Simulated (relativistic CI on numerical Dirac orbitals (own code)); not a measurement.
**Cr²⁺: one ion under different settings**

Aim: see what numerical and physical settings do to the SCF, the total energy and the lowest levels of Cr²⁺.

The numbers are computed with relativistic CI on numerical Dirac orbitals (own code) version 3 (Dirac-Coulomb-Breit CI, KLI orbitals optimised for each configuration, model QED (radiative potential, 1s self-energy scaled to tabulated hydrogen-like ionisation energies), numerical settings as typed), except any that are marked as measured or tabulated.

### Step 1. What is computed

* ion: Cr²⁺ (Cr III)
* nuclear charge: 24
* electrons: 22
* isotope: A = 52

### Step 2. The usual input

Settings of the run:

```ini
atom Cr  Z=24  charge=2  electrons=22
nucleus A=52  rms_radius_fm=3.6452
hamiltonian dirac-coulomb  breit=on  qed=on  c_scale=1
orbitals kli  potential=per-configuration
slater_scale 1
correlation none
mixing on
grid step=0.0125 r_max=49.7
scf mixing=0.4 start=green max_iterations=150 tolerance=2e-08 node_fill=0.05
configurations
  [Ar] 3d4
  [Ar] 3d3 4s
  [Ar] 3d3 4p
end
```

The run is started by

```
python run_levels.py task.json out
```

task.json lists these runs, among others, and the program works through them in turn.

The program writes no log. Results of the run, from its result record (rounded, main fields):

```text
status: converged
levels [i, E_cm, J2, conf, term, w_term, w_jj]:
  - [0, 0, 0, "3d4", "5D", 0.9994, 0.6799]
  - [1, 57.750586, 2, "3d4", "5D", 0.9996, 0.5004]
  - [2, 170.76748, 4, "3d4", "5D", 0.9997, 0.6641]
  - [3, 334.76663, 6, "3d4", "5D", 0.9998, 0.4674]
  - [4, 544.45098, 8, "3d4", "5D", 0.9996, 0.4588]
  - [5, 19541.926, 8, "3d4", "3H", 0.9965, 0.4264]
  - [6, 19648.584, 10, "3d4", "3H", 0.9973, 0.6877]
  - [7, 19766.08, 12, "3d4", "3H", 0.999, 0.5712]
  - [8, 21216.806, 0, "3d4", "3P", 0.9959, 0.5916]
  - [9, 21571.082, 2, "3d4", "3P", 0.9975, 0.4656]
  - [10, 22205.527, 4, "3d4", "3P", 0.9971, 0.3713]
  - [11, 22479.099, 4, "3d4", "3F", 0.9979, 0.5073]
  - [12, 22530.346, 6, "3d4", "3F", 0.9848, 0.4755]
  - [13, 22596.667, 8, "3d4", "3F", 0.9804, 0.3161]
  - "... 16 more rows left out ..."
total_energy [Ha]: -1048.430148
n_levels_all: 182
overlap: 1.58278e-12
scf_iterations: [11, 11, 12]
orbital_energies [Ha]: {"1s": -216.967, "2s": -25.6214, "2p1/2": -21.9227, "2p3/2": -21.6051, "3s": -3.78502, "3p1/2": -2.75438, "3p3/2": -2.71729, "3d3/2": -1.12216, "3d5/2": -1.11868}
configurations [conf, odd, states, E_av_Ha, breit_Ha, qed_Ha]:
  - ["3d4", 0, 210, -1048.885642, 0.3558, 0.2373]
  - ["3d3 4s", 0, 240, -1048.701299, 0.3564, 0.2375]
  - ["3d3 4p", 1, 720, -1048.50322, 0.3563, 0.2373]
scf_steps of the first configuration [iteration, E_Ha, residual, outer_eigenvalue_Ha]:
  - [1, -1043.65928, 1.46, -2.328]
  - [2, -1048.338249, 0.498, -1.388]
  - [3, -1048.85142, 0.0748, -1.086]
  - [4, -1048.875049, 0.0621, -1.175]
  - [5, -1048.885489, 0.0133, -1.134]
  - [6, -1048.885597, 0.000895, -1.118]
  - [7, -1048.885622, 0.0004, -1.118]
  - [8, -1048.885643, 1.89e-05, -1.119]
  - [9, -1048.885643, 6.18e-06, -1.119]
  - [10, -1048.885642, 5.31e-08, -1.119]
  - [11, -1048.885642, 3.33e-09, -1.119]
```

Run time: 0.16 s. Hardware: 1 thread, shared host.

### Step 3. Iteration limit 30, Breit term off

Settings of the run:

```ini
atom Cr  Z=24  charge=2  electrons=22
nucleus A=52  rms_radius_fm=3.6452
hamiltonian dirac-coulomb  breit=off  qed=on  c_scale=1
orbitals kli  potential=per-configuration
slater_scale 1
correlation none
mixing on
grid step=0.0125 r_max=49.7
scf mixing=0.4 start=green max_iterations=30 tolerance=2e-08 node_fill=0.05
configurations
  [Ar] 3d4
  [Ar] 3d3 4s
  [Ar] 3d3 4p
end
```

Result record:

```text
status: converged
levels [i, E_cm, J2, conf, term, w_term]:
  - [0, 0, 0, "3d4", "5D", 0.9993]
  - [1, 69.161278, 2, "3d4", "5D", 0.9994]
  - [2, 205.43627, 4, "3d4", "5D", 0.9997]
  - [3, 405.23358, 6, "3d4", "5D", 0.9998]
  - [4, 664.10326, 8, "3d4", "5D", 0.9995]
  - [5, 19600.574, 8, "3d4", "3H", 0.9957]
  - [6, 19750.87, 10, "3d4", "3H", 0.9967]
  - [7, 19922.788, 12, "3d4", "3H", 0.9988]
  - "... 22 more rows left out ..."
total_energy [Ha]: -1048.7863285
n_levels_all: 182
overlap: 1.58278e-12
scf_iterations: [11, 11, 12]
orbital_energies [Ha]: {"1s": -216.967, "2s": -25.6214, "2p1/2": -21.9227, "2p3/2": -21.6051, "3s": -3.78502, "3p1/2": -2.75438, "3p3/2": -2.71729, "3d3/2": -1.12216, "3d5/2": -1.11868}
configurations [conf, odd, states, E_av_Ha, breit_Ha, qed_Ha]:
  - ["3d4", 0, 210, -1048.885642, 0, 0.2373]
  - ["3d3 4s", 0, 240, -1048.701299, 0, 0.2375]
  - ["3d3 4p", 1, 720, -1048.50322, 0, 0.2373]
scf_steps of the first configuration [iteration, E_Ha, residual, outer_eigenvalue_Ha]:
  - [1, -1043.65928, 1.46, -2.328]
  - [2, -1048.338249, 0.498, -1.388]
  - [3, -1048.85142, 0.0748, -1.086]
  - [4, -1048.875049, 0.0621, -1.175]
  - [5, -1048.885489, 0.0133, -1.134]
  - [6, -1048.885597, 0.000895, -1.118]
  - [7, -1048.885622, 0.0004, -1.118]
  - [8, -1048.885643, 1.89e-05, -1.119]
  - [9, -1048.885643, 6.18e-06, -1.119]
  - [10, -1048.885642, 5.31e-08, -1.119]
  - [11, -1048.885642, 3.33e-09, -1.119]
```

Wall time 0.15 s (1 thread, shared host).

### Step 4. Nuclear radius 3.2807

Settings of the run:

```ini
atom Cr  Z=24  charge=2  electrons=22
nucleus A=52  rms_radius_fm=3.2807
hamiltonian dirac-coulomb  breit=on  qed=on  c_scale=1
orbitals kli  potential=per-configuration
slater_scale 1
correlation none
mixing on
grid step=0.0125 r_max=49.7
scf mixing=0.4 start=green max_iterations=150 tolerance=2e-08 node_fill=0.05
configurations
  [Ar] 3d4
  [Ar] 3d3 4s
  [Ar] 3d3 4p
end
```

Result record:

```text
status: converged
levels [i, E_cm, J2, conf, term, w_term]:
  - [0, 0, 0, "3d4", "5D", 0.9994]
  - [1, 57.750549, 2, "3d4", "5D", 0.9996]
  - [2, 170.76737, 4, "3d4", "5D", 0.9997]
  - [3, 334.76641, 6, "3d4", "5D", 0.9998]
  - [4, 544.45064, 8, "3d4", "5D", 0.9996]
  - [5, 19541.922, 8, "3d4", "3H", 0.9965]
  - [6, 19648.58, 10, "3d4", "3H", 0.9973]
  - [7, 19766.076, 12, "3d4", "3H", 0.999]
  - "... 22 more rows left out ..."
total_energy [Ha]: -1048.4306127
n_levels_all: 182
overlap: 1.58462e-12
scf_iterations: [11, 11, 12]
orbital_energies [Ha]: {"1s": -216.967, "2s": -25.6215, "2p1/2": -21.9227, "2p3/2": -21.6051, "3s": -3.78502, "3p1/2": -2.75438, "3p3/2": -2.71729, "3d3/2": -1.12216, "3d5/2": -1.11868}
configurations [conf, odd, states, E_av_Ha, breit_Ha, qed_Ha]:
  - ["3d4", 0, 210, -1048.886109, 0.3558, 0.2373]
  - ["3d3 4s", 0, 240, -1048.701766, 0.3564, 0.2375]
  - ["3d3 4p", 1, 720, -1048.503687, 0.3563, 0.2373]
scf_steps of the first configuration [iteration, E_Ha, residual, outer_eigenvalue_Ha]:
  - [1, -1043.659744, 1.46, -2.328]
  - [2, -1048.338715, 0.498, -1.388]
  - [3, -1048.851887, 0.0748, -1.086]
  - [4, -1048.875516, 0.0621, -1.175]
  - [5, -1048.885956, 0.0133, -1.134]
  - [6, -1048.886064, 0.000895, -1.118]
  - [7, -1048.886089, 0.0004, -1.118]
  - [8, -1048.88611, 1.89e-05, -1.119]
  - [9, -1048.886109, 6.18e-06, -1.119]
  - [10, -1048.886109, 5.31e-08, -1.119]
  - [11, -1048.886109, 3.33e-09, -1.119]
```

Wall time 0.16 s (1 thread, shared host).

The changed nuclear radius is not that of the isotope named.

### Step 5. Grid step 0.03

Settings of the run:

```ini
atom Cr  Z=24  charge=2  electrons=22
nucleus A=52  rms_radius_fm=3.6452
hamiltonian dirac-coulomb  breit=on  qed=on  c_scale=1
orbitals kli  potential=per-configuration
slater_scale 1
correlation none
mixing on
grid step=0.03 r_max=49.7
scf mixing=0.4 start=green max_iterations=150 tolerance=2e-08 node_fill=0.05
configurations
  [Ar] 3d4
  [Ar] 3d3 4s
  [Ar] 3d3 4p
end
```

Result record:

```text
status: converged
levels [i, E_cm, J2, conf, term, w_term]:
  - [0, 0, 0, "3d4", "5D", 0.9994]
  - [1, 57.750549, 2, "3d4", "5D", 0.9996]
  - [2, 170.76737, 4, "3d4", "5D", 0.9997]
  - [3, 334.76641, 6, "3d4", "5D", 0.9998]
  - [4, 544.45063, 8, "3d4", "5D", 0.9996]
  - [5, 19541.921, 8, "3d4", "3H", 0.9965]
  - [6, 19648.579, 10, "3d4", "3H", 0.9973]
  - [7, 19766.075, 12, "3d4", "3H", 0.999]
  - "... 22 more rows left out ..."
total_energy [Ha]: -1048.4300189
n_levels_all: 182
overlap: 7.80866e-10
scf_iterations: [11, 11, 12]
orbital_energies [Ha]: {"1s": -216.967, "2s": -25.6214, "2p1/2": -21.9227, "2p3/2": -21.6051, "3s": -3.78502, "3p1/2": -2.75438, "3p3/2": -2.71729, "3d3/2": -1.12216, "3d5/2": -1.11868}
configurations [conf, odd, states, E_av_Ha, breit_Ha, qed_Ha]:
  - ["3d4", 0, 210, -1048.885515, 0.3558, 0.2373]
  - ["3d3 4s", 0, 240, -1048.701172, 0.3564, 0.2375]
  - ["3d3 4p", 1, 720, -1048.503093, 0.3563, 0.2373]
scf_steps of the first configuration [iteration, E_Ha, residual, outer_eigenvalue_Ha]:
  - [1, -1043.659156, 1.46, -2.328]
  - [2, -1048.338122, 0.498, -1.388]
  - [3, -1048.851292, 0.0748, -1.086]
  - [4, -1048.874913, 0.0621, -1.175]
  - [5, -1048.885361, 0.0133, -1.134]
  - [6, -1048.885469, 0.000895, -1.118]
  - [7, -1048.885496, 0.000368, -1.118]
  - [8, -1048.885516, 1.96e-05, -1.119]
  - [9, -1048.885515, 5.21e-06, -1.119]
  - [10, -1048.885515, 6.81e-08, -1.119]
  - [11, -1048.885515, 2.46e-09, -1.119]
```

Run time: 0.091 s. Hardware: 1 thread, shared host.

### Step 6. Node fill 50

The settings differ from step 5 so:

```diff
@@ -7,4 +7,4 @@
 mixing on
-grid step=0.03 r_max=49.7
-scf mixing=0.4 start=green max_iterations=150 tolerance=2e-08 node_fill=0.05
+grid step=0.0125 r_max=49.7
+scf mixing=0.4 start=green max_iterations=86 tolerance=2e-08 node_fill=50
 configurations
```

Result record:

```text
status: converged
levels [i, E_cm, J2, conf, term, w_term]:
  - [0, 0, 0, "3d4", "5D", 0.9983]
  - [1, 88.575634, 2, "3d4", "5D", 0.9987]
  - [2, 260.33336, 4, "3d4", "5D", 0.9993]
  - [3, 506.69015, 6, "3d4", "5D", 0.9995]
  - [4, 818.06132, 8, "3d4", "5D", 0.9989]
  - [5, 17030.922, 8, "3d4", "3H", 0.9901]
  - [6, 17211.424, 10, "3d4", "3H", 0.9928]
  - [7, 17406.395, 12, "3d4", "3H", 0.9972]
  - "... 22 more rows left out ..."
total_energy [Ha]: -1048.0672072
n_levels_all: 182
overlap: 1.16254e-12
scf_iterations: [12, 14, 13]
orbital_energies [Ha]: {"1s": -214.099, "2s": -24.5133, "2p1/2": -20.6593, "2p3/2": -20.3562, "3s": -3.48302, "3p1/2": -2.46914, "3p3/2": -2.43497, "3d3/2": -0.93246, "3d5/2": -0.929839}
configurations [conf, odd, states, E_av_Ha, breit_Ha, qed_Ha]:
  - ["3d4", 0, 210, -1048.527943, 0.3457, 0.2355]
  - ["3d3 4s", 0, 240, -1048.333467, 0.346, 0.2356]
  - ["3d3 4p", 1, 720, -1048.134814, 0.346, 0.2355]
scf_steps of the first configuration [iteration, E_Ha, residual, outer_eigenvalue_Ha]:
  - [1, -1043.65928, 1.84, -2.328]
  - [2, -1048.75334, 0.608, -1.206]
  - [3, -1048.381998, 0.0957, -0.9029]
  - [4, -1048.669068, 0.0823, -0.9875]
  - [5, -1048.559658, 0.019, -0.9494]
  - [6, -1048.527276, 0.000392, -0.9297]
  - [7, -1048.526645, 0.000738, -0.9291]
  - [8, -1048.528006, 3.97e-05, -0.9299]
  - [9, -1048.527977, 2.02e-05, -0.9299]
  - [10, -1048.527944, 4.34e-07, -0.9298]
  - [11, -1048.527944, 1.99e-07, -0.9298]
  - [12, -1048.527943, 9.53e-09, -0.9298]
```

Run time: 0.17 s. Hardware: 1 thread, shared host.

This setting is unsound; the numbers are not properties of the ion.

### Step 7. Comparison

| setting | total energy less usual (Ha) | largest shift of a level among the lowest eight of both runs, same label and place (cm⁻¹) | SCF iterations | time | lowest level | kind of change |
| --- | --- | --- | --- | --- | --- | --- |
| usual | 0 | 0 | 34 | 0.16 s | 3d4 5D0 | - |
| iteration limit 30, Breit term off | -0.356 | 157 | 34 | 0.15 s | 3d4 5D0 | model term |
| nuclear radius 3.2807 | -0.000465 | 0 | 34 | 0.16 s | 3d4 5D0 | unphysical constant |
| grid step 0.03 | 0.000129 | 0 | 34 | 0.091 s | 3d4 5D0 | numerical |
| node fill 50 | 0.363 | 2510 | 39 | 0.17 s | 3d4 5D0 | unsound |

### Step 8. Results

| quantity | value |
| --- | --- |
| lowest level, usual settings | 3d4 5D0 |
| total energy | -1048.4301 Ha |
| first excitation | 57.8 cm⁻¹ |

In words: Among the runs whose levels can be followed, they move most under «node fill 50» (unsound), by up to 2510 cm⁻¹. Only the listed configurations are in the model. Near neutrality, missing correlation can shift configurations against each other by thousands of cm⁻¹.
